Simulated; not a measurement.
# Cd2Te3: a trial structure relaxed, part 2 of 3

Aim: relax Cd2Te3 from this start, A-type sesquioxide type (P-3m1, No. 164), and see where it ends.

DFT PBE, scalar-relativistic, plane waves, PAW.

**3. Rough relaxation on the coarse mesh**

File input.yaml:

```yaml
crystal:
  lattice:
    - [4.7362603353, 0.0, 0.0]
    - [-2.3681301676, 4.1017217693, 0.0]
    - [0.0, 0.0, 7.3688517399]
  atoms:
    - { symbol: Cd, position: [0.3333333333, 0.6666666667, 0.245] }
    - { symbol: Cd, position: [0.6666666667, 0.3333333333, 0.755] }
    - { symbol: Te, position: [0.0, 0.0, 0.0] }
    - { symbol: Te, position: [0.3333333333, 0.6666666667, 0.645] }
    - { symbol: Te, position: [0.6666666667, 0.3333333333, 0.355] }
basis:
  ecutwfc: 420
kpoints:
  mp_grid: { grid: [6, 6, 4] }
hamiltonian:
  xc: pbe
scf:
  occupations: { method: gaussian, width: 0.1 }
  lower_state_search: "off"
output:
  forces: true
  stress: true
  eigenvalues: true
relax:
  adjacent_minimum: "off"
  f_tol: 0.04
  max_steps: 70
  cell: { stress_tol: 0.4 }
```

The run is started by

```sh
dft run input.yaml --threads 1 --pin off --max-ram 2560MiB --backend cpu --events-out ev --progress --plain --runs-dir out
```

Log:

```text
Warning: RAYON_NUM_THREADS=1 ignored (pool sized by the plan → 1); use --threads N
Engine: dft, x86_64-unknown-linux-gnu
Pseudopotentials: kind: paw
Pseudopotential: Cd, paw, valence charge 20, recommended cutoff 420 eV (normal), Cd.paw
Pseudopotential: Te, paw, valence charge 16, recommended cutoff 420 eV (normal), Te.paw
Functional definition: PBE
  parameter kappa = 0.804
  parameter beta = 0.06672455060314922
  exchange = pbe_x(kappa = kappa, mu = beta*pi^2/3)
  correlation = pbe_c(beta = beta)
Crystal: 5 atoms, lattice volume = 143.153 Å³
Basis set: ecut = 420 eV, 2791 PW (Γ), exchange–correlation on 64×64×100 points (8 copies of the dense FFT grid, shifted against one another)
Bands: 53, of which v1, the nominal top of the filled ones, is band 44 counted from 1 (43 counted from 0)
Symmetry: 12 space group operations
Space group: P-3m1 (ITA 164), of the structure as read, at distance tolerance 5.2e-5 Å
k-points: 24 of 144
Non-local potential: Cd, projectors of the file, l = 0: 3, l = 1: 2, l = 2: 2, l = 3: 1
Non-local potential: Te, projectors of the file, l = 0: 2, l = 1: 2, l = 2: 2, l = 3: 2
PAW form: soft (Blöchl's): semilocal exchange-correlation on the pseudo side does not see the compensation charge
PAW one-centre angular grid: Cd, 590 points (default); XC on 64 Gauss nodes
PAW one-centre angular grid: Te, 590 points (default); XC on 64 Gauss nodes
Initial density: superposition of atomic densities (neutral atoms: chi_scale 0, normalization atom), corrected by the library's trained network
Initial wavefunctions: pseudopotential atomic-orbital guess
Functional: x = pbe(κ = 0.804, μ = 0.2195149727645171), c = pbe(β = 0.06672455060314922)
SCF iter   1: F=—  HF=-37448.217824 eV  |F-HF|=—  |Δ(HF+E_count)|=         —  Δρ=2.23e-3  dr2=2.39e-2  ethr=1.77e-3  ⟨swp⟩=7.7  Hψ=4931  notcnv=0  defer=25
preconditioner: auto → LDOS  [metal: Δε(μ)=0.102 eV  Ē_g=10.804 eV  σ=0.100 eV  W_gap=0.49  n_scr=34 (ndim 8)  ℏωp=20.1 eV  f_vac=0.045  D(μ)=3.65/eV (n_scr^D=22)  β→1.0]
SCF iter   2: F=—  HF=-37448.214306 eV  |F-HF|=—  |Δ(HF+E_count)|=   3.52e-3  Δρ=9.60e-4  dr2=2.40e-3  ethr=2.71e-5  ⟨swp⟩=2.0  Hψ=1965  notcnv=0  defer=36
SCF iter   3: F=—  HF=-37448.214143 eV  |F-HF|=—  |Δ(HF+E_count)|=   1.63e-4  Δρ=4.61e-4  dr2=1.17e-3  ethr=2.73e-6  ⟨swp⟩=2.0  Hψ=1840  notcnv=0  defer=36
SCF iter   4: F=—  HF=-37448.213893 eV  |F-HF|=—  |Δ(HF+E_count)|=   2.50e-4  Δρ=1.88e-4  dr2=7.65e-5  ethr=1.33e-6  ⟨swp⟩=2.0  Hψ=1841  notcnv=0  defer=36
SCF iter   5: F=—  HF=-37448.213876 eV  |F-HF|=—  |Δ(HF+E_count)|=   1.70e-5  Δρ=9.11e-5  dr2=1.60e-5  ethr=8.69e-8  ⟨swp⟩=2.0  Hψ=2081  notcnv=0  defer=36
SCF iter   6: F=—  HF=-37448.213873 eV  |F-HF|=—  |Δ(HF+E_count)|=   3.01e-6  Δρ=2.17e-5  dr2=9.87e-7  ethr=1.82e-8  ⟨swp⟩=2.0  Hψ=2081  notcnv=0  defer=36
SCF iter   7: F=-37448.213873 eV  HF=-37448.213873 eV  |F-HF|=4.30e-9  |Δ(HF+E_count)|=   2.44e-9  Δρ=5.40e-6  dr2=7.00e-8  ethr=1.14e-10  ⟨swp⟩=9.6  Hψ=6472  notcnv=0
SCF 1 converged in 7 iterations: F = -37448.213873 eV  dr2 = 7.00e-8
relax step   1: F+E_penalty+E_count = -37448.21387329 eV  Δ(F+E_penalty+E_count) = +0.000e0 eV  max|allowed force component| = 8.235e-1 eV/Å  Δτ_max = 0.0000 Å  P = +5.583 GPa  Ω = 143.153 Å³  (7 SCF iters, dr2 threshold 1.00e-7 eV, accepted)
Crystal: 5 atoms, lattice volume = 163.516 Å³
Basis set: ecut = 420 eV, 3199 PW (Γ), exchange–correlation on 64×64×100 points (8 copies of the dense FFT grid, shifted against one another)
Initial density: handed on by an earlier stage of this run
Initial wavefunctions: those handed on with the density
iter 1 solved again at ethr=9.80e-5 eV; its pass at ethr=3.10e-3 eV (dr2=8.62e-2 eV) is discarded
SCF iter   1: F=—  HF=-37448.552068 eV  |F-HF|=—  |Δ(HF+E_count)|=         —  Δρ=8.60e-3  dr2=8.60e-2  ethr=9.80e-5  ⟨swp⟩=2.2  Hψ=6670  notcnv=0
preconditioner: auto → LDOS  [metal: Δε(μ)=0.020 eV  Ē_g=10.299 eV  σ=0.100 eV  W_gap=0.11  n_scr=36 (ndim 8)  ℏωp=18.8 eV  f_vac=0.075  D(μ)=5.52/eV (n_scr^D=36)  β→1.0]
SCF iter   2: F=—  HF=-37448.551386 eV  |F-HF|=—  |Δ(HF+E_count)|=   6.83e-4  Δρ=5.65e-3  dr2=5.49e-2  ethr=9.77e-5  ⟨swp⟩=2.0  Hψ=2497  notcnv=0
SCF iter   3: F=—  HF=-37448.532441 eV  |F-HF|=—  |Δ(HF+E_count)|=   1.89e-2  Δρ=9.16e-4  dr2=1.61e-3  ethr=6.24e-5  ⟨swp⟩=2.0  Hψ=2489  notcnv=0
SCF iter   4: F=—  HF=-37448.532778 eV  |F-HF|=—  |Δ(HF+E_count)|=   3.37e-4  Δρ=2.77e-4  dr2=1.62e-4  ethr=1.83e-6  ⟨swp⟩=2.0  Hψ=1703  notcnv=0
SCF iter   5: F=—  HF=-37448.532801 eV  |F-HF|=—  |Δ(HF+E_count)|=   2.32e-5  Δρ=1.87e-4  dr2=6.45e-5  ethr=1.84e-7  ⟨swp⟩=2.0  Hψ=2323  notcnv=0
SCF iter   6: F=—  HF=-37448.532785 eV  |F-HF|=—  |Δ(HF+E_count)|=   1.59e-5  Δρ=3.64e-5  dr2=8.41e-6  ethr=7.33e-8  ⟨swp⟩=2.0  Hψ=2097  notcnv=0
SCF iter   7: F=—  HF=-37448.532784 eV  |F-HF|=—  |Δ(HF+E_count)|=   8.44e-7  Δρ=1.58e-5  dr2=9.36e-7  ethr=9.56e-9  ⟨swp⟩=2.0  Hψ=1332  notcnv=0
SCF iter   8: F=-37448.532784 eV  HF=-37448.532784 eV  |F-HF|=4.78e-8  |Δ(HF+E_count)|=   1.91e-8  Δρ=4.24e-6  dr2=5.71e-8  ethr=5.68e-10  ⟨swp⟩=6.3  Hψ=4891  notcnv=0
SCF 2 converged in 8 iterations: F = -37448.532784 eV  dr2 = 5.71e-8
relax step   2: F+E_penalty+E_count = -37448.53278428 eV  Δ(F+E_penalty+E_count) = -3.189e-1 eV  max|allowed force component| = 8.730e-2 eV/Å  Δτ_max = 0.1688 Å  P = -1.404 GPa  Ω = 163.516 Å³  energy of the carried Pulay correction = -4.596e-3 eV  (8 SCF iters, dr2 threshold 5.00e-7 eV, accepted)
Crystal: 5 atoms, lattice volume = 160.465 Å³
Basis set: ecut = 420 eV, 3117 PW (Γ), exchange–correlation on 64×64×100 points (8 copies of the dense FFT grid, shifted against one another)
iter 1 solved again at ethr=1.01e-5 eV; its pass at ethr=3.10e-3 eV (dr2=8.86e-3 eV) is discarded
SCF iter   1: F=—  HF=-37448.632466 eV  |F-HF|=—  |Δ(HF+E_count)|=         —  Δρ=1.67e-3  dr2=9.87e-3  ethr=1.01e-5  ⟨swp⟩=2.2  Hψ=6293  notcnv=0
preconditioner: auto → LDOS  [metal: Δε(μ)=0.023 eV  Ē_g=10.378 eV  σ=0.100 eV  W_gap=0.13  n_scr=36 (ndim 8)  ℏωp=19.0 eV  f_vac=0.065  D(μ)=6.36/eV (n_scr^D=42)  β→1.0]
SCF iter   2: F=—  HF=-37448.631317 eV  |F-HF|=—  |Δ(HF+E_count)|=   1.15e-3  Δρ=1.16e-3  dr2=2.37e-3  ethr=1.01e-5  ⟨swp⟩=2.0  Hψ=2143  notcnv=0
SCF iter   3: F=—  HF=-37448.630804 eV  |F-HF|=—  |Δ(HF+E_count)|=   5.13e-4  Δρ=4.48e-4  dr2=8.61e-4  ethr=2.69e-6  ⟨swp⟩=2.0  Hψ=2142  notcnv=0
SCF iter   4: F=—  HF=-37448.630699 eV  |F-HF|=—  |Δ(HF+E_count)|=   1.05e-4  Δρ=1.98e-4  dr2=2.48e-4  ethr=9.78e-7  ⟨swp⟩=2.0  Hψ=1782  notcnv=0
SCF iter   5: F=—  HF=-37448.630709 eV  |F-HF|=—  |Δ(HF+E_count)|=   9.73e-6  Δρ=8.14e-5  dr2=4.65e-5  ethr=2.82e-7  ⟨swp⟩=1.9  Hψ=1326  notcnv=0
SCF iter   6: F=—  HF=-37448.630702 eV  |F-HF|=—  |Δ(HF+E_count)|=   6.91e-6  Δρ=3.61e-5  dr2=4.50e-6  ethr=5.28e-8  ⟨swp⟩=2.0  Hψ=1354  notcnv=0
SCF iter   7: F=-37448.630701 eV  HF=-37448.630701 eV  |F-HF|=1.59e-8  |Δ(HF+E_count)|=   5.99e-7  Δρ=1.04e-5  dr2=1.78e-7  ethr=5.68e-10  ⟨swp⟩=5.5  Hψ=5629  notcnv=0
SCF 3 converged in 7 iterations: F = -37448.630701 eV  dr2 = 1.78e-7
relax step   3: F+E_penalty+E_count = -37448.63070138 eV  Δ(F+E_penalty+E_count) = -9.792e-2 eV  max|allowed force component| = 1.064e-1 eV/Å  Δτ_max = 0.0541 Å  P = -0.750 GPa  Ω = 160.465 Å³  energy of the carried Pulay correction = -3.970e-3 eV  (7 SCF iters, dr2 threshold 5.00e-7 eV, accepted)
[... from here on, the SCF cycles and remarks between the steps are left out ...]
relax step   4: F+E_penalty+E_count = -37448.83708327 eV  Δ(F+E_penalty+E_count) = -2.064e-1 eV  max|allowed force component| = 3.452e-1 eV/Å  Δτ_max = 0.0823 Å  P = +0.081 GPa  Ω = 155.590 Å³  energy of the carried Pulay correction = -2.927e-3 eV  (8 SCF iters, dr2 threshold 5.00e-7 eV, accepted)
relax step   5: F+E_penalty+E_count = -37449.05209677 eV  Δ(F+E_penalty+E_count) = -2.150e-1 eV  max|allowed force component| = 3.032e-1 eV/Å  Δτ_max = 0.0686 Å  P = -0.028 GPa  Ω = 152.839 Å³  energy of the carried Pulay correction = -2.313e-3 eV  (8 SCF iters, dr2 threshold 5.00e-7 eV, accepted)
relax step   6: F+E_penalty+E_count = -37449.19728108 eV  Δ(F+E_penalty+E_count) = -1.452e-1 eV  max|allowed force component| = 8.736e-2 eV/Å  Δτ_max = 0.0993 Å  P = -0.033 GPa  Ω = 148.460 Å³  energy of the carried Pulay correction = -1.299e-3 eV  (7 SCF iters, dr2 threshold 5.00e-7 eV, accepted)
relax step   7: F+E_penalty+E_count = -37449.17986664 eV  Δ(F+E_penalty+E_count) = +1.741e-2 eV  max|allowed force component| = 1.705e-1 eV/Å  Δτ_max = 0.0748 Å  P = -0.045 GPa  Ω = 144.835 Å³  energy of the carried Pulay correction = -4.200e-4 eV  (6 SCF iters, dr2 threshold 4.77e-7 eV, rejected (line search))
relax step   8: F+E_penalty+E_count = -37449.20418970 eV  Δ(F+E_penalty+E_count) = -6.909e-3 eV  max|allowed force component| = 2.772e-2 eV/Å  Δτ_max = 0.0252 Å  P = -0.001 GPa  Ω = 146.980 Å³  energy of the carried Pulay correction = -9.443e-4 eV  (8 SCF iters, accepted)
relax step   9: F+E_penalty+E_count = -37449.28372501 eV  Δ(F+E_penalty+E_count) = -7.954e-2 eV  max|allowed force component| = 2.488e-2 eV/Å  Δτ_max = 0.0000 Å  P = +0.936 GPa  Ω = 146.980 Å³  stress off target by 2.59e0 GPa  SCF on the basis re-selected at this cell (its energy is not comparable with the rows above)  (7 SCF iters)
relax step  10: F+E_penalty+E_count = -37449.31873013 eV  Δ(F+E_penalty+E_count) = -3.501e-2 eV  max|allowed force component| = 8.856e-2 eV/Å  Δτ_max = 0.0096 Å  P = +0.331 GPa  Ω = 148.890 Å³  energy of the carried Pulay correction = -4.355e-4 eV  (6 SCF iters, dr2 threshold 5.00e-7 eV, accepted)
relax step  11: F+E_penalty+E_count = -37449.33731012 eV  Δ(F+E_penalty+E_count) = -1.858e-2 eV  max|allowed force component| = 1.579e-1 eV/Å  Δτ_max = 0.0466 Å  P = -0.674 GPa  Ω = 150.202 Å³  energy of the carried Pulay correction = -7.306e-4 eV  (6 SCF iters, dr2 threshold 5.00e-7 eV, accepted)
relax step  12: F+E_penalty+E_count = -37449.34591056 eV  Δ(F+E_penalty+E_count) = -8.600e-3 eV  max|allowed force component| = 4.879e-2 eV/Å  Δτ_max = 0.0293 Å  P = +0.341 GPa  Ω = 146.938 Å³  energy of the carried Pulay correction = +9.522e-6 eV  (5 SCF iters, dr2 threshold 5.00e-7 eV, accepted)
relax step  13: F+E_penalty+E_count = -37449.34928524 eV  Δ(F+E_penalty+E_count) = -3.375e-3 eV  max|allowed force component| = 2.135e-2 eV/Å  Δτ_max = 0.0033 Å  P = -0.070 GPa  Ω = 148.375 Å³  energy of the carried Pulay correction = -3.191e-4 eV  (5 SCF iters, dr2 threshold 5.00e-7 eV, accepted)
iter 1 solved again at ethr=1.23e-7 eV; its pass at ethr=3.10e-3 eV (dr2=1.09e-4 eV) is discarded
SCF iter   1: F=—  HF=-37449.348646 eV  |F-HF|=—  |Δ(HF+E_count)|=         —  Δρ=2.25e-4  dr2=2.56e-6  ethr=1.23e-7  ⟨swp⟩=4.0  Hψ=8015  notcnv=0
preconditioner: auto → LDOS  [metal: Δε(μ)=0.054 eV  Ē_g=10.668 eV  σ=0.100 eV  W_gap=0.29  n_scr=36 (ndim 8)  ℏωp=19.8 eV  f_vac=0.029  D(μ)=2.69/eV (n_scr^D=10)  β→1.0]
SCF iter   2: F=—  HF=-37449.349468 eV  |F-HF|=—  |Δ(HF+E_count)|=   8.22e-4  Δρ=8.70e-6  dr2=6.99e-8  ethr=2.91e-9  ⟨swp⟩=2.0  Hψ=2176  notcnv=0
SCF iter   3: F=—  HF=-37449.349468 eV  |F-HF|=—  |Δ(HF+E_count)|=   1.05e-8  Δρ=5.66e-6  dr2=3.45e-8  ethr=3.64e-12  ⟨swp⟩=9.8  Hψ=6169  notcnv=0
SCF iter   4: F=-37449.349468 eV  HF=-37449.349468 eV  |F-HF|=3.20e-10  |Δ(HF+E_count)|=   9.71e-9  Δρ=5.10e-7  dr2=5.79e-10  ethr=3.64e-12  ⟨swp⟩=4.0  Hψ=5161  notcnv=0
SCF 14 converged in 4 iterations: F = -37449.349468 eV  dr2 = 5.79e-10
relax step  14: F+E_penalty+E_count = -37449.34946812 eV  Δ(F+E_penalty+E_count) = -1.829e-4 eV  max|allowed force component| = 2.126e-2 eV/Å  Δτ_max = 0.0000 Å  P = -0.074 GPa  Ω = 148.375 Å³  stress off target by 1.15e-1 GPa  SCF on the basis re-selected at this cell (its energy is not comparable with the rows above)  (4 SCF iters)
basis re-selected at this cell: Δ(F+E_penalty+E_count) = -1.829e-4 eV, ΔP = -0.004 GPa vs the last step (what re-selecting the basis moved, of the pressure what is left beyond the Pulay correction that the steps carried, after the strain that the cell walked since its last selection, with what the two solves' SCF thresholds leave and, on support functions, any second-order correction that the steps lacked; it is no measure of the basis error at this ecutwfc). This SCF's stress stands 1.15e-1 GPa from its target on what of the cell is left free (relax.cell.stress_tol is 4.00e-1 GPa) and its largest allowed force component is 2.13e-2 eV/Å (relax.f_tol is 4.00e-2 eV/Å): within both
SCF converged after 4 iterations
Free energy (F): -37449.349468 eV
Harris-Foulkes:  -37449.349468 eV  (|F-HF|=3.20e-10)
Internal energy: -37449.336006 eV  (E = F + TS)
E sigma→0 (E₀):  -37449.342737 eV
Entropy (-TS):   -0.013462 eV (-2.692 meV/atom)
Fermi energy:    9.654003 eV
--- Per-component energies (eV) ---
  E_band       = -1687.790886
  E_kinetic    = 1548.703957
  E_local      = -10907.172984  (includes V_loc(G=0)·N_el)
  E_nonlocal   = -864.526038
  E_hartree    = 5754.394441
  E_xc         = -725.024443
  E_vxc        = -753.933391  (∫ρ·V_xc dr)
  E_paw        = -22153.060198  (= ΣΔE_a)
  E_vpaw       = -2219.651833  (= ΣTr[D̂ρ^β])
  E_aug_tail   = -0.000499  (compensation charges beyond the density's cutoff)
  E_ewald      = -10102.650243
  E_smearing   = -0.013462  (= −TS)
  E_closure    = 0.000000  (closes the sum)
  Σ components = -37449.349468   (vs F -37449.349468, Δ=0.00e0)
--- Forces (eV/Å), atoms counted from 1 ---
  atom   1  Cd     0.00000000    -0.00000000    -0.01464509
  atom   2  Cd    -0.00000000     0.00000000     0.01464509
  atom   3  Te     0.00000000     0.00000000     0.00000000
  atom   4  Te    -0.00000000     0.00000000     0.02126194
  atom   5  Te     0.00000000     0.00000000    -0.02126194
  max |Σ_I F_I| component: 6.94e-18 eV/Å
--- Stress (GPa, compression-positive) ---
       -0.114540      -0.000000       0.000000
        0.000000      -0.114540      -0.000000
       -0.000000      -0.000000       0.007404
  P = ⅓ Tr σ = -0.0739 GPa (-0.739 kbar)
--- Band table (eV; the first three rows and the last of 24) ---
  k-point 0: bands = ["-92.7720", "-92.7720", "-53.8319", "-53.8319", "-53.8319", "-53.8319", "-53.8294", "-53.8293", "-26.9809", "-26.9769", "-26.9725", "-26.9725", "-26.9632", "-26.9632", "-26.9336", "-26.9336", "-26.9318", "-26.9318", "-26.7969", "-26.7944", "-26.7944", "-26.7796", "-26.7796", "-2.3322", "-1.4456", "-0.9252", "1.1417", "1.1417", "1.1989", "1.1989", "1.2665", "1.2908", "1.3331", "1.3331", "1.3646", "1.3646", "5.4225", "6.0047", "8.9821", "8.9821", "9.3200", "9.3200", "9.8414", "9.9729", "9.9729", "11.2888", "13.1213", "13.6596", "14.4854", "14.4854", "14.9495", "15.2802", "15.2802"]
  k-point 1: bands = ["-92.7720", "-92.7720", "-53.8319", "-53.8319", "-53.8318", "-53.8318", "-53.8294", "-53.8293", "-26.9809", "-26.9769", "-26.9725", "-26.9725", "-26.9632", "-26.9632", "-26.9336", "-26.9336", "-26.9318", "-26.9318", "-26.7969", "-26.7944", "-26.7944", "-26.7796", "-26.7796", "-2.2699", "-1.6595", "-0.7379", "1.1396", "1.1396", "1.2011", "1.2011", "1.2503", "1.2975", "1.3331", "1.3331", "1.3645", "1.3645", "4.9128", "6.8050", "8.9463", "8.9463", "9.1371", "9.3868", "9.3868", "9.9410", "9.9410", "11.8285", "13.0530", "13.6993", "14.3056", "14.3056", "15.0589", "15.6480", "15.6480"]
  k-point 2: bands = ["-92.7720", "-92.7720", "-53.8319", "-53.8319", "-53.8318", "-53.8318", "-53.8294", "-53.8293", "-26.9809", "-26.9769", "-26.9725", "-26.9725", "-26.9632", "-26.9632", "-26.9336", "-26.9336", "-26.9318", "-26.9318", "-26.7969", "-26.7944", "-26.7944", "-26.7796", "-26.7796", "-2.1665", "-1.8612", "-0.6022", "1.1377", "1.1377", "1.2031", "1.2031", "1.2359", "1.3013", "1.3330", "1.3330", "1.3645", "1.3645", "4.6451", "7.8930", "8.0481", "8.9179", "8.9179", "9.4523", "9.4523", "9.9031", "9.9031", "12.2354", "13.0977", "13.5871", "14.1861", "14.1861", "15.4707", "15.7154", "16.0317"]
  k-point 23: bands = ["-92.7720", "-92.7720", "-53.8321", "-53.8320", "-53.8320", "-53.8320", "-53.8293", "-53.8293", "-26.9786", "-26.9786", "-26.9747", "-26.9672", "-26.9672", "-26.9609", "-26.9344", "-26.9321", "-26.9321", "-26.9297", "-26.7959", "-26.7948", "-26.7948", "-26.7785", "-26.7785", "-1.0762", "-1.0177", "-1.0177", "1.1501", "1.3043", "1.3043", "1.3268", "1.3430", "1.3888", "1.3888", "1.5448", "1.5448", "1.6606", "5.0543", "5.0543", "5.9884", "7.0333", "7.0333", "8.0477", "8.0477", "8.0491", "8.2935", "12.6969", "12.6969", "15.1451", "15.2394", "15.2394", "15.3151", "16.5613", "16.5613"]
--- Relaxed structure (12 steps of the walk, 11 accepted, 2 SCFs on fresh bases) ---
  F+E_penalty+E_count = -37449.34946812 eV   max|allowed force component| = 2.126e-2 eV/Å   (the final SCF, on the basis selected at the relaxed cell)
  cell:  # Å, volume = 148.3755 Å³
    - [4.247000708341398, -2.588549717524459e-11, -9.067318431314025e-33]
    - [-2.1235003541482813, 3.6780105033270987, -1.0793871606316708e-32]
    - [-3.400214907279105e-32, -2.1251343170494406e-32, 9.498758556807148]
  atoms:
    - { symbol: Cd, position: [0.33333333333333337, 0.6666666666666669, 0.19432241202274797] }
    - { symbol: Cd, position: [0.6666666666666667, 0.3333333333333334, 0.8056775879772522] }
    - { symbol: Te, position: [-1.0770514046983647e-33, 2.817250977297915e-35, -3.7666079594655505e-19] }
    - { symbol: Te, position: [0.33333333333333337, 0.6666666666666669, 0.6298807573298203] }
    - { symbol: Te, position: [0.6666666666666667, 0.3333333333333334, 0.3701192426701797] }
```

It took 2.6 min on 1 thread of Intel Xeon Platinum 8375C at 2.90GHz (Ice Lake), shared host; peak memory 0.53 GiB.

The steps of the relaxation:

```
step  E - E(step 1) (eV/cell)  largest force component (eV/Å)  pressure (GPa)  volume (Å³)
   1                   0.0000                          0.8235            5.58       143.15
   2                  -0.3189                          0.0873           -1.40       163.52
   3                  -0.4168                          0.1064           -0.75       160.46
   4                  -0.6232                          0.3452            0.08       155.59
   5                  -0.8382                          0.3032           -0.03       152.84
   6                  -0.9834                          0.0874           -0.03       148.46
   7                  -0.9660                          0.1705           -0.05       144.83
   8                  -0.9903                          0.0277            0.00       146.98
   9                  -1.0699                          0.0249            0.94       146.98
  10                  -1.1049                          0.0886            0.33       148.89
  11                  -1.1234                          0.1579           -0.67       150.20
  12                  -1.1320                          0.0488            0.34       146.94
  13                  -1.1354                          0.0214           -0.07       148.38
  14                  -1.1356                          0.0213           -0.07       148.38
```

Step 1 is the start. Steps 9, 14 each repeat the geometry before them on a plane-wave basis chosen anew, so the energy can jump there without any move. Step 7 was tried and not accepted.

|  | before | after | change |
| --- | --- | --- | --- |
| a (Å) | 4.736 | 4.247 | -10.3 % |
| b (Å) | 4.736 | 4.247 | -10.3 % |
| c (Å) | 7.369 | 9.499 | +28.9 % |
| volume (Å³/atom) | 28.63 | 29.68 | +3.6 % |
| shortest distance (Å) | 2.852 | 2.967 | +4.0 % |
| space group (0.01 Å) | P-3m1 | P-3m1 | same |

Forces and stress were held to the start's 12 operations: a distortion of lower symmetry was not tested.

(Continued in part 3 of 3.)
